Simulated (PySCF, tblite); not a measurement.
# C8H14BN: geometry, infrared bands and NMR shifts

What infrared bands and NMR shifts should C8H14BN (`[H]/N=C\[C@]12C[C@](B(C)C)(C1)C2`) show?

Computed with tblite 0.8.0 and PySCF 2.14.0, with density-fitted response routines of our own, on a single molecule in the gas phase. Atoms are numbered from 0 throughout.

**1. The starting structure**

24 atoms, charge 0, multiplicity 1; geometry from: force field or distance geometry start.

Bonds of the start (Å): H0–N1 1.02, N1–C2 1.28, C2–C3 1.51, C3–C4 1.54, C4–C5 1.55, C5–B6 1.59, B6–C7 1.59, B6–C8 1.59, C5–C9 1.54, C5–C10 1.54, C9–C3 1.54, C10–C3 1.52, C2–H11 1.08, C4–H12 1.12, C4–H13 1.11, C7–H14 1.12, C7–H15 1.11, C7–H16 1.11, C8–H17 1.11, C8–H18 1.10, C8–H19 1.11, C9–H20 1.11, C9–H21 1.12, C10–H22 1.13, C10–H23 1.12.

**2. Optimising the geometry with GFN2-xTB**

What the job is given:

```
{"job": {"kind": "relax", "xc": "GFN2-xTB", "basis": "xTB"}, "charge": 0, "multiplicity": 1}
H      3.630100     1.192400     0.484500
N      3.926700     0.270500     0.154600
C      3.098000    -0.642800    -0.176500
C      1.612000    -0.373900    -0.137400
C      0.833900    -0.018500     1.147200
C     -0.113200    -0.090600    -0.075300
B     -1.674900     0.211700    -0.013500
C     -2.168600     1.640200     0.487100
C     -2.731900    -0.903600    -0.430900
C      0.540900    -1.408800    -0.517800
C      0.888500     0.712400    -0.922200
H      3.446200    -1.609300    -0.511200
H      0.718200    -0.826100     1.908700
H      1.026300     1.001200     1.553000
H     -3.286700     1.689900     0.470900
H     -1.818000     1.816500     1.529200
H     -1.767900     2.423500    -0.185200
H     -3.351800    -0.525900    -1.274600
H     -2.226600    -1.829400    -0.742600
H     -3.392300    -1.123300     0.436700
H      0.418400    -2.270900     0.170600
H      0.469400    -1.644700    -1.608400
H      1.087200     1.771800    -0.579600
H      0.824400     0.557500    -2.025700
```

Run with:

```
> OMP_NUM_THREADS=1 python probes_run.py task.json out
```

The driver reads the jobs from task.json and runs them one after another.

Log:

```text
step      E/eV     max force
  0    -769.94508    3.817
  1    -770.32126    2.101
  2    -770.47777    1.634
  3    -770.56568    0.559
  4    -770.57949    0.284
  5    -770.58708    0.173
  6    -770.59234    0.178
  7    -770.59703    0.210
  8    -770.60102    0.152
  9    -770.60333    0.134
 10    -770.60479    0.100
 11    -770.60588    0.081
 12    -770.60663    0.055
 13    -770.60703    0.042
 14    -770.60731    0.047
 15    -770.60765    0.063
 16    -770.60801    0.056
 17    -770.60830    0.032
 18    -770.60852    0.031
 19    -770.60875    0.056
 20    -770.60901    0.068
 21    -770.60925    0.047
 22    -770.60942    0.024
 23    -770.60958    0.027
 24    -770.60981    0.057
 25    -770.61009    0.067
 26    -770.61033    0.045
 27    -770.61045    0.018
 28    -770.61051    0.014
 29    -770.61054    0.017
 30    -770.61056    0.010
 31    -770.61057    0.009
```

Step by step:

| step | energy from step 0 (eV) | largest force (eV/Å) |
| --- | --- | --- |
| 0 | 0.0000 | 3.8171 |
| 1 | -0.3762 | 2.1007 |
| 2 | -0.5327 | 1.6337 |
| 3 | -0.6206 | 0.5585 |
| 4 | -0.6344 | 0.2844 |
| 5 | -0.6420 | 0.1726 |
| 6 | -0.6473 | 0.1779 |
| 7 | -0.6520 | 0.2098 |
| 8 | -0.6559 | 0.1519 |
| 9 | -0.6583 | 0.1337 |
| 10 | -0.6597 | 0.0998 |
| 11 | -0.6608 | 0.0810 |
| 12 | -0.6616 | 0.0552 |
| 13 | -0.6620 | 0.0421 |
| 14 | -0.6622 | 0.0469 |
| 15 | -0.6626 | 0.0632 |
| 16 | -0.6629 | 0.0560 |
| 17 | -0.6632 | 0.0319 |
| 18 | -0.6634 | 0.0314 |
| 19 | -0.6637 | 0.0564 |
| 20 | -0.6639 | 0.0678 |
| 21 | -0.6642 | 0.0474 |
| 22 | -0.6643 | 0.0236 |
| 23 | -0.6645 | 0.0269 |
| 24 | -0.6647 | 0.0573 |
| 25 | -0.6650 | 0.0674 |
| 26 | -0.6653 | 0.0451 |
| 27 | -0.6654 | 0.0178 |
| 28 | -0.6654 | 0.0136 |
| 29 | -0.6655 | 0.0165 |
| 30 | -0.6655 | 0.0100 |
| 31 | -0.6655 | 0.0086 |

Distances of close pairs at the start and the end, largest changes first:

| bond | before (Å) | after (Å) | change (Å) |
| --- | --- | --- | --- |
| C10–H22 | 1.131 | 1.088 | -0.043 |
| C7–H14 | 1.119 | 1.087 | -0.033 |
| C2–C3 | 1.511 | 1.480 | -0.030 |
| C9–H21 | 1.118 | 1.088 | -0.030 |
| C10–H23 | 1.116 | 1.088 | -0.028 |
| C4–H12 | 1.116 | 1.088 | -0.028 |
| C4–H13 | 1.114 | 1.088 | -0.026 |
| C5–B6 | 1.592 | 1.566 | -0.026 |

The end geometry stands in the next job.

**3. Infrared spectrum with GFN2-xTB**

What the job is given:

```
{"job": {"kind": "ir", "xc": "GFN2-xTB", "basis": "xTB"}, "charge": 0, "multiplicity": 1}
H      3.691734     1.134890     0.461125
N      4.042652     0.227648     0.151727
C      3.147322    -0.596272    -0.162404
C      1.682068    -0.387123    -0.128259
C      0.831703    -0.010658     1.103913
C     -0.183460    -0.088871    -0.072697
B     -1.721928     0.198439    -0.011390
C     -2.201614     1.618076     0.478595
C     -2.763439    -0.904983    -0.430311
C      0.567818    -1.374296    -0.508093
C      0.885329     0.695286    -0.887602
H      3.487531    -1.574668    -0.497322
H      0.736272    -0.771947     1.875866
H      1.000662     0.970172     1.544003
H     -3.281233     1.742255     0.489787
H     -1.835794     1.822374     1.484382
H     -1.785475     2.403867    -0.151067
H     -3.396476    -0.544149    -1.240505
H     -2.317058    -1.842859    -0.750487
H     -3.441339    -1.123605     0.394289
H      0.449606    -2.247864     0.130263
H      0.495219    -1.648963    -1.558727
H      1.058390     1.731354    -0.603210
H      0.839777     0.591661    -1.970133
```

Log:

```text
mode    cm-1     km/mol
  1     -68.3      0.16
  2     -57.4      0.13
  3     -17.3      0.06
  4      48.6      4.35
  5      90.2      1.22
  6     102.4      2.15
  7     190.1      2.54
  8     239.2      3.66
  9     241.2      0.05
 10     361.4      0.92
 11     398.3      2.81
 12     448.7      0.01
 13     528.5      0.80
 14     543.9      0.08
 15     570.7      1.81
 16     693.9      6.62
 17     711.1      0.23
 18     744.8     11.53
 19     821.9      4.63
 20     852.5     85.30
 21     861.2      1.29
 22     885.4     51.65
 23     892.5      0.82
 24     934.6      2.58
 25     942.6      0.07
 26     978.4      0.00
 27    1031.1     41.03
 28    1041.3      2.80
 29    1051.9      3.03
 30    1078.4     40.81
 31    1091.4     17.01
 32    1095.3      8.59
 33    1127.8     10.35
 34    1141.6      2.82
 35    1146.6    130.90
 36    1147.5      0.02
 37    1151.2      8.07
 38    1161.4    121.38
 39    1205.0     52.81
 40    1279.6     21.37
 41    1337.8    115.80
 42    1367.3      2.61
 43    1380.7     48.40
 44    1386.4     16.29
 45    1484.6      0.75
 46    1486.8      1.98
 47    1487.4      0.60
 48    1490.5      3.94
 49    1491.1      0.02
 50    1495.8      2.27
 51    1535.3      0.46
 52    1724.6    179.07
 53    2981.0     38.41
 54    2985.0      0.17
 55    2997.1     81.89
 56    2997.8     18.74
 57    2999.9     49.79
 58    3000.6     41.12
 59    3000.9     72.81
 60    3004.2    116.98
 61    3004.3     22.72
 62    3016.5     15.18
 63    3018.8     30.47
 64    3042.6     20.13
 65    3044.4     59.35
 66    3301.5     24.34
```

The strongest bands and the atoms that carry them (share of the mass-weighted mode):

| cm⁻¹ | km/mol | atoms |
| --- | --- | --- |
| 852 | 85.3 | B6 16 % |
| 1147 | 130.9 | B6 26 %, H21 19 %, H20 18 %, C9 11 % |
| 1161 | 121.4 | B6 49 % |
| 1338 | 115.8 | H11 45 %, H0 19 %, C5 13 % |
| 1725 | 179.1 | C2 58 %, N1 39 % |
| 2997 | 81.9 | H22 24 %, H13 23 %, H23 22 %, H12 20 % |
| 3001 | 72.8 | H12 24 %, H13 19 %, H21 16 %, H22 15 % |
| 3004 | 117.0 | H15 30 %, H16 29 %, H19 11 %, H17 11 % |

**4. Shielding tensors: PBE0/pcSseg-1**

The job, as its differences from that of step 3:

```diff
@@ -1,2 +1,2 @@
-{"job": {"kind": "ir", "xc": "GFN2-xTB", "basis": "xTB"}, "charge": 0, "multiplicity": 1}
+{"job": {"kind": "nmr", "xc": "PBE0", "basis": "pcSseg-1"}, "charge": 0, "multiplicity": 1}
 H      3.691734     1.134890     0.461125
```

With the program's defaults for keys left out, this is: GIAO PBE0/pcSseg-1 NMR shielding, non-relativistic, gas phase.

Log:

```text
coarse grid: 19520 points
cycle   1  E = -392.1234959184  dE =  1.439e+00  |g| = 5.799e-01  |ddm| = 4.390e+00
cycle   2  E = -392.0805763347  dE =  4.292e-02  |g| = 7.430e-01  |ddm| = 1.342e+00
cycle   3  E = -392.2066276099  dE = -1.261e-01  |g| = 1.511e-01  |ddm| = 7.959e-01
cycle   4  E = -392.2114426757  dE = -4.815e-03  |g| = 4.522e-02  |ddm| = 1.573e-01
cycle   5  E = -392.2118746026  dE = -4.319e-04  |g| = 1.187e-02  |ddm| = 5.377e-02
cycle   6  E = -392.2119038135  dE = -2.921e-05  |g| = 3.602e-03  |ddm| = 1.595e-02
cycle   7  E = -392.2119069343  dE = -3.121e-06  |g| = 5.096e-04  |ddm| = 3.819e-03
final grid: 187072 points
cycle   8  E = -392.2671062190  dE = -7.005e-05  |g| = 1.006e-02  |ddm| = 6.071e-02
cycle   9  E = -392.2670975690  dE =  8.650e-06  |g| = 1.187e-02  |ddm| = 2.050e-02
cycle  10  E = -392.2671316535  dE = -3.408e-05  |g| = 1.156e-03  |ddm| = 1.104e-02
cycle  11  E = -392.2671319402  dE = -2.866e-07  |g| = 3.143e-04  |ddm| = 1.224e-03
cycle  12  E = -392.2671319572  dE = -1.702e-08  |g| = 1.555e-04  |ddm| = 3.767e-04
cycle  13  E = -392.2671319623  dE = -5.093e-09  |g| = 3.624e-05  |ddm| = 1.717e-04
cycle  14  E = -392.2671319626  dE = -2.932e-10  |g| = 7.485e-06  |ddm| = 3.819e-05
converged SCF energy = -392.2671319626

GIAO shielding tensors (ppm)
atom      isotropic    diamagn.    paramagn.     s11        s22        s33       span
  0 H       20.605      37.938     -17.333      9.078     24.155     28.581     19.503
  1 N      -96.057     324.900    -420.957   -427.600   -117.168    256.597    684.197
  2 C        6.468     248.384    -241.915   -110.456     14.037    115.824    226.280
  3 C      147.554     263.255    -115.701    130.209    131.282    181.171     50.962
  4 C      130.296     252.151    -121.855    123.552    125.910    141.426     17.875
  5 C      149.233     245.389     -96.156    132.738    137.207    177.753     45.015
  6 B       13.339     186.975    -173.637    -48.109    -31.087    119.213    167.322
  7 C      175.906     253.087     -77.181    153.933    186.462    187.323     33.390
  8 C      172.716     253.554     -80.838    151.859    179.652    186.637     34.778
  9 C      138.888     253.223    -114.335    130.806    133.842    152.016     21.210
 10 C      130.333     252.600    -122.267    123.556    125.976    141.468     17.912
 11 H       23.448      27.251      -3.803     20.485     21.189     28.671      8.185
 12 H       30.075      33.801      -3.725     26.556     28.111     35.560      9.004
 13 H       29.666      35.157      -5.491     27.103     27.481     34.414      7.311
 14 H       30.775      29.487       1.289     26.723     29.601     36.003      9.280
 15 H       31.016      31.785      -0.770     26.227     31.011     35.809      9.581
 16 H       31.009      31.744      -0.735     26.215     31.031     35.781      9.566
 17 H       30.881      29.420       1.461     27.181     28.984     36.478      9.297
 18 H       30.583      32.835      -2.252     25.962     31.206     34.583      8.621
 19 H       30.878      29.486       1.392     27.178     28.982     36.473      9.295
 20 H       29.923      34.223      -4.300     26.928     27.465     35.375      8.447
 21 H       29.924      34.241      -4.317     26.928     27.468     35.377      8.449
 22 H       29.662      35.200      -5.538     27.094     27.481     34.410      7.316
 23 H       30.075      33.857      -3.782     26.552     28.109     35.564      9.012
```

It took 54 s on 1 thread of Intel Xeon 6975P-C, shared host; peak memory 1.1 GiB.

The references, computed at this level on geometries of the same kind, shield at (ppm): 1H TMS 31.72, 13C TMS 186.9, 15N NH3 267.7, 11B BF3·OEt2 100.1. Their shielding less the atom's gives the shift. The references are single molecules in the gas phase, so shifts against H2O, NH3 or PH3 are not on the usual liquid scales. Atoms listed in one row are averaged.

| atoms | environment | σ (ppm) | δ (ppm) | δ scaled to CDCl3 |
| --- | --- | --- | --- | --- |
| C2 | C=N carbon | 6.5 | 180.5 | 174.2 |
| C4, C9, C10 | sp3 CH2 in a ring | 133.2 | 53.8 | 50.5 |
| C3 | quaternary sp3 carbon in a ring | 147.6 | 39.4 | 36.5 |
| C5 | fully substituted sp3 carbon bonded to B | 149.2 | 37.7 | 34.9 |
| C7, C8 | methyl carbon bonded to B | 174.3 | 12.6 | 10.4 |
| H0 | hydrogen on an imine nitrogen | 20.60 | 11.11 | – |
| H11 | hydrogen on a C=N carbon | 23.45 | 8.27 | 7.90 |
| H12, H13, H20, H21, H22, H23 | hydrogen on an sp3 CH2 in a ring | 29.89 | 1.83 | 1.83 |
| H14, H15, H16, H17, H18, H19 | hydrogen on a methyl carbon bonded to B | 30.86 | 0.86 | 0.92 |
| N1 | imine nitrogen | -96.1 | 363.8 | – |
| B6 | boron bonded to 3 C | 13.3 | 86.7 | – |

The scaled column applies a straight-line fit of computed shieldings to shifts measured in CDCl3 (root-mean-square error 0.16 ppm for H, 1.9 ppm for C).

The run also stored atomic charges by several schemes (e):

| atoms | Mulliken | IAO | Hirshfeld | ESP fit |
| --- | --- | --- | --- | --- |
| N1 | -0.33 | -0.43 | -0.23 | -0.77 |
| C2 | 0.11 | 0.03 | 0.05 | 0.37 |
| C3 | -0.36 | 0.01 | 0.02 | 0.21 |
| C4, C9, C10 | -0.04 | -0.25 | -0.07 | -0.43 |
| C5 | -0.48 | -0.08 | -0.05 | 0.11 |
| B6 | 0.49 | 0.33 | 0.21 | 0.71 |
| C7, C8 | -0.51 | -0.58 | -0.20 | -0.77 |

Mayer bond orders: N1–C2 2.10, C2–C3 0.98, C3–C4 0.93, C4–C5 0.93, C5–B6 0.95, B6–C7 1.04, B6–C8 1.07, C5–C9 0.94, C5–C10 0.93, C9–C3 0.93, C10–C3 0.93.

Ring of atoms C3, C4, C5, C9: NICS(0) -11.4, NICS(1) -16.9, NICS(1)zz -11.5 ppm.

The two faces differ (NICS(1)zz -3.0 and -19.9 ppm).

In rings of three or four atoms NICS is ruled by the nearby σ bonds, so it says little on aromaticity.

Ring of atoms C3, C4, C5, C10: NICS(0) -11.2, NICS(1) -17.4, NICS(1)zz -13.5 ppm.

The two faces differ (NICS(1)zz -25.1 and -2.0 ppm).

In rings of three or four atoms NICS is ruled by the nearby σ bonds, so it says little on aromaticity.

**5. What came out**

| quantity | value |
| --- | --- |
| strongest single infrared mode (GFN2-xTB) | 1725 cm⁻¹, 179 km/mol |
| zero-point energy (GFN2-xTB) | 127.1 kcal/mol |
| 13C shifts against TMS (PBE0/pcSseg-1) | 180.5, 53.8, 39.4, 37.7, 12.6 ppm |
| 1H shifts against TMS (PBE0/pcSseg-1) | 11.11, 8.27, 1.83, 0.86 ppm |
| 15N shifts against NH3 (PBE0/pcSseg-1) | 363.8 ppm |
| 11B shifts against BF3·OEt2 (PBE0/pcSseg-1) | 86.7 ppm |

The optimisation took 31 steps and gained 0.665 eV; among the bonded pairs, C10–H22 changed most, from 1.131 to 1.088 Å. The lowest mode is imaginary (68i cm⁻¹), so the xTB geometry is not a minimum. The strongest single mode, at 1725 cm⁻¹, moves mainly C2 and N1. GFN2-xTB is a fitted tight-binding method: band positions and strengths are rough. Its intensities can rank the bands wrongly. At PBE0/pcSseg-1: The largest span, 684 ppm, is at N1, where the paramagnetic term is -421 ppm.
